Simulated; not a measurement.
**Pb (fcc type): how the settings move a single-point run**

Aim: see which settings change the result for Pb (fcc type), by how much, and at what cost.

Computed with an electronic-structure code (reference: DFT, PBEsol, all-electron LAPW, scalar-relativistic, unless a step's input says otherwise).

1 further run of the same task is left out (it didn't finish). Runs told in other sessions of the task aren't counted.

## (1) The system as given

Symmetry: Fm-3m, No. 225, cubic system. The conventional cell has a = 4.043 Å, b = 4.043 Å, c = 4.043 Å, α = 90.00°, β = 90.00°, γ = 90.00°. Around Pb (site symmetry m-3m) lie 12 Pb at 2.86 Å.

Coordinates:

```cif
data_structure
_symmetry_space_group_name_H-M 'Fm-3m'
_symmetry_Int_Tables_number 225
_cell_length_a 4.0431
_cell_length_b 4.0431
_cell_length_c 4.0431
_cell_angle_alpha 90.000
_cell_angle_beta 90.000
_cell_angle_gamma 90.000
_cell_volume 66.09
loop_
_atom_site_label
_atom_site_type_symbol
_atom_site_symmetry_multiplicity
_atom_site_Wyckoff_symbol
_atom_site_fract_x
_atom_site_fract_y
_atom_site_fract_z
_atom_site_occupancy
Pb1 Pb 4 a 0.00000 0.00000 0.00000 1
```

## (2) Baseline

input.yaml

```yaml
crystal:
  lattice:
    - [0.0, 2.0215473687, 2.0215473687]
    - [2.0215473687, 0.0, 2.0215473687]
    - [2.0215473687, 2.0215473687, 0.0]
  atoms:
    - { symbol: Pb, position: [0.0, 0.0, 0.0] }
kpoints:
  mp_grid: { grid: [15, 15, 15] }
scf:
  occupations: { method: fermi_dirac, width: 0.1 }
hamiltonian:
  xc: pbesol
  pseudopotentials: { kind: all_electron, lapw: { basis_error: 0.001 } }
output:
  forces: true
  stress: true
  eigenvalues: true
  populations: true
```

Started as:

```bash
dft run input.yaml --threads 1 --pin off --max-ram 2048MiB --backend cpu --events-out ev --progress --plain --runs-dir out
```

Excerpt of the output:

```text
[...]
Basis set: ecut = 255.22635361076237 eV, 169 PW (Γ), exchange–correlation at level 2
[...]
k-points: 120 of 3375
[...]
SCF iter   1: F=—  HF=-567912.323636 eV  |F-HF|=—  |Δ(HF+E_count)|=         —  Δρ=6.79e-3  dr2=3.43e-3  ethr=9.41e-6  ⟨swp⟩=3.9  Hψ=18285  notcnv=0
preconditioner: auto → none  [metal: Δε(μ)=0.185 eV  Ē_g=23.512 eV  σ=0.100 eV  W_gap=0.37  n_scr=8 (ndim 8)  ℏωp=34.2 eV  f_vac=0.000  D(μ)=0.36/eV (n_scr^D=0)  sad-step TF]
SCF iter   2: F=—  HF=-567912.281525 eV  |F-HF|=—  |Δ(HF+E_count)|=   4.21e-2  Δρ=3.80e-3  dr2=1.67e-3  ethr=9.41e-6  ⟨swp⟩=3.0  Hψ=8155  notcnv=0
[...]
SCF iter   5: F=—  HF=-567912.278854 eV  |F-HF|=—  |Δ(HF+E_count)|=   5.46e-6  Δρ=4.36e-5  dr2=1.38e-7  ethr=4.01e-8  ⟨swp⟩=2.0  Hψ=7688  notcnv=0
SCF iter   6: F=-567912.278854 eV  HF=-567912.278854 eV  |F-HF|=1.05e-9  |Δ(HF+E_count)|=   5.27e-8  Δρ=1.67e-6  dr2=2.05e-10  ethr=3.83e-10  ⟨swp⟩=2.4  Hψ=7762  notcnv=0
[...]
SCF converged after 6 iterations
Free energy (F): -567912.278854 eV
[...]
E sigma→0 (E₀):  -567912.272829 eV
[...]
Fermi energy:    32.235159 eV
[...]
  P = ⅓ Tr σ = 123.3641 GPa (1233.641 kbar)
[...]
```

Wall time 15 s (1 thread of Arm Neoverse V1, shared host); peak memory 0.32 GiB.

## (3) Changing settings: dr2_threshold 1.0e-11, xc rpbe

input.yaml: that of step 2 with these lines changed.

```diff
@@ -11,4 +11,5 @@
   occupations: { method: fermi_dirac, width: 0.1 }
+  convergence: { dr2_threshold: 1.0e-11 }
 hamiltonian:
-  xc: pbesol
+  xc: rpbe
   pseudopotentials: { kind: all_electron, lapw: { basis_error: 0.001 } }
```

Started as:

```bash
dft run input.yaml --threads 1 --pin off --max-ram 2048MiB --backend cpu --events-out ev --progress --plain --runs-dir out
```

The program printed, cut to the lines that bear on the results:

```text
Pb: projections on atomic orbitals take those of the free atom 1s2 2s2 2p6 3s2 3p6 3d10 4s2 4p6 4d10 4f14 5s2 5p6 5d10 6s2 6p2, of charge +0.00 (hamiltonian.pseudopotentials.projection_atoms)
LAPW: plane waves up to 8.184 Å⁻¹, error target 1.0e-3 eV per atom; small_component_spin mean_spin; Pb in spheres of 1.429 Å, 36 of its electrons in bands, Dirac shells []
[...]
Pseudopotentials: kind: all_electron
Pseudopotential: Pb, LAPW, valence charge 36, Koelling and Harmon's equation, gaussian nucleus
Functional definition: RPBE
[...]
Crystal: 1 atoms, lattice volume = 16.523 Å³
Basis set: ecut = 255.16781095209143 eV, 169 PW (Γ), exchange–correlation at level 2
Bands: 22, of which v1, the nominal top of the filled ones, is band 18 counted from 1 (17 counted from 0)
Symmetry: 48 space group operations
Space group: Fm-3m (ITA 225), of the structure as read, at distance tolerance 2.5e-5 Å
k-points: 120 of 3375
[...]
SCF iter   1: F=—  HF=-568078.324213 eV  |F-HF|=—  |Δ(HF+E_count)|=         —  Δρ=6.80e-3  dr2=3.30e-3  ethr=9.05e-6  ⟨swp⟩=3.9  Hψ=18321  notcnv=0
[...]
SCF iter   7: F=-568078.284844 eV  HF=-568078.284844 eV  |F-HF|=4.66e-10  |Δ(HF+E_count)|=  8.15e-10  Δρ=1.95e-7  dr2=4.29e-12  ethr=1.78e-12 (applied; sched 1.71e-12)  ⟨swp⟩=3.0  Hψ=7997  notcnv=0
[...]
SCF converged after 7 iterations
Free energy (F): -568078.284844 eV
[...]
E sigma→0 (E₀):  -568078.278807 eV
Entropy (-TS):   -0.012075 eV (-12.075 meV/atom)
Fermi energy:    32.554456 eV
[...]
--- Forces (eV/Å), atoms counted from 1 ---
  atom   1  Pb    -0.00000000     0.00000000     0.00000000
[...]
--- Stress (GPa, compression-positive) ---
      136.197905       0.000000      -0.000000
        0.000000     136.197905      -0.000000
       -0.000000      -0.000000     136.197905
  P = ⅓ Tr σ = 136.1979 GPa (1361.979 kbar)
--- Band table (eV; the first three rows and the last of 120) ---
  k-point 0: bands = ["-108.3503", "-97.2274", "-97.2274", "-97.2274", "-97.2263", "-97.2263", "-97.2263", "-97.2251", "-50.2357", "-50.2357", "-50.2357", "13.4192", "13.4192", "13.4192", "14.1689", "14.1689", "14.3224", "41.0058", "43.9501", "43.9501", "43.9501", "49.9753"]
[...]
--- Löwdin populations: 1 site ---
  site symbol       q [e]
     0     Pb     81.9534
  spilling = 0.000568 (of n_electrons = 82.000000)
```

Run time: 17 s. Hardware: 1 thread of Arm Neoverse V1, shared host; peak memory 0.32 GiB.

After a change of functional the difference of the totals has no physical meaning; the pressure goes from 123.4 to 136.2 GPa. At this fixed cell a higher pressure means that this functional prefers a larger volume than the reference.

## (4) Changing settings: lower_state_search light

input.yaml: that of step 2 with these lines changed.

```diff
@@ -11,2 +11,3 @@
   occupations: { method: fermi_dirac, width: 0.1 }
+  lower_state_search: light
 hamiltonian:
```

Started as:

```bash
dft run input.yaml --threads 1 --pin off --max-ram 2048MiB --backend cpu --events-out ev --progress --plain --runs-dir out
```

The program printed, cut to the lines that bear on the results:

```text
Pb: projections on atomic orbitals take those of the free atom 1s2 2s2 2p6 3s2 3p6 3d10 4s2 4p6 4d10 4f14 5s2 5p6 5d10 6s2 6p2, of charge +0.00 (hamiltonian.pseudopotentials.projection_atoms)
LAPW: plane waves up to 8.185 Å⁻¹, error target 1.0e-3 eV per atom; small_component_spin mean_spin; Pb in spheres of 1.429 Å, 36 of its electrons in bands, Dirac shells []
[...]
[... 2 set-up lines as earlier in the session ...]
Functional definition: PBEsol
[...]
Crystal: 1 atoms, lattice volume = 16.523 Å³
Basis set: ecut = 255.22635361076237 eV, 169 PW (Γ), exchange–correlation at level 2
Bands: 22, of which v1, the nominal top of the filled ones, is band 18 counted from 1 (17 counted from 0)
[... 2 set-up lines as earlier in the session ...]
[...]
SCF iter   6: F=-567912.278854 eV  HF=-567912.278854 eV  |F-HF|=1.05e-9  |Δ(HF+E_count)|=   5.27e-8  Δρ=1.67e-6  dr2=2.05e-10  ethr=3.83e-10  ⟨swp⟩=2.4  Hψ=7762  notcnv=0
[...]
SCF converged after 6 iterations
Free energy (F): -567912.278854 eV
[...]
E sigma→0 (E₀):  -567912.272829 eV
Entropy (-TS):   -0.012051 eV (-12.051 meV/atom)
Fermi energy:    32.235159 eV
[...]
--- Forces (eV/Å), atoms counted from 1 ---
  atom   1  Pb    -0.00000000    -0.00000000    -0.00000000
[...]
--- Stress (GPa, compression-positive) ---
      123.364092      -0.000000      -0.000000
       -0.000000     123.364092       0.000000
       -0.000000       0.000000     123.364092
  P = ⅓ Tr σ = 123.3641 GPa (1233.641 kbar)
--- Band table (eV; the first three rows and the last of 120) ---
[... band rows left out ...]
[...]
--- Löwdin populations: 1 site ---
  site symbol       q [e]
     0     Pb     81.9537
  spilling = 0.000565 (of n_electrons = 82.000000)
```

Wall time 15 s (1 thread of Arm Neoverse V1, shared host); peak memory 0.32 GiB.

The changed input (search for lower states) leaves the energy the same to the digits printed.

## (5) All runs together

```tsv
run	ending	energy change	pressure (GPa)	gap (eV)	force (eV/Å)	cycles	time
reference	converged	0	123.4	0.00	0.00	6	15 s
1: dr2_threshold 1.0e-11, xc rpbe	converged	not comparable	136.2	0.00	0.00	7	17 s
2: lower_state_search light	converged	0.0 meV/atom	123.4	0.00	0.00	6	15 s
```

Residual by cycle in the longest SCF loop of each run; runs are numbered as in the table. The quantity is the density residual dr2, in eV.

```tsv
cycle	reference	run 1	run 2
1	0.00343	0.0033	0.00343
2	0.00167	0.00151	0.00167
3	3.2e-4	3.1e-4	3.2e-4
4	1.4e-5	1.9e-5	1.4e-5
5	1.4e-7	2.5e-7	1.4e-7
6	2.0e-10	6.1e-10	2.0e-10
7	-	4.3e-12	-
```

What this shows: «lower_state_search light» leaves the energy as it was. The pressure spans 123.4 to 136.2 GPa over the reference and the converged variants. The structure is not at rest: the sound run finds 123 GPa, so these are no properties of the relaxed crystal. 
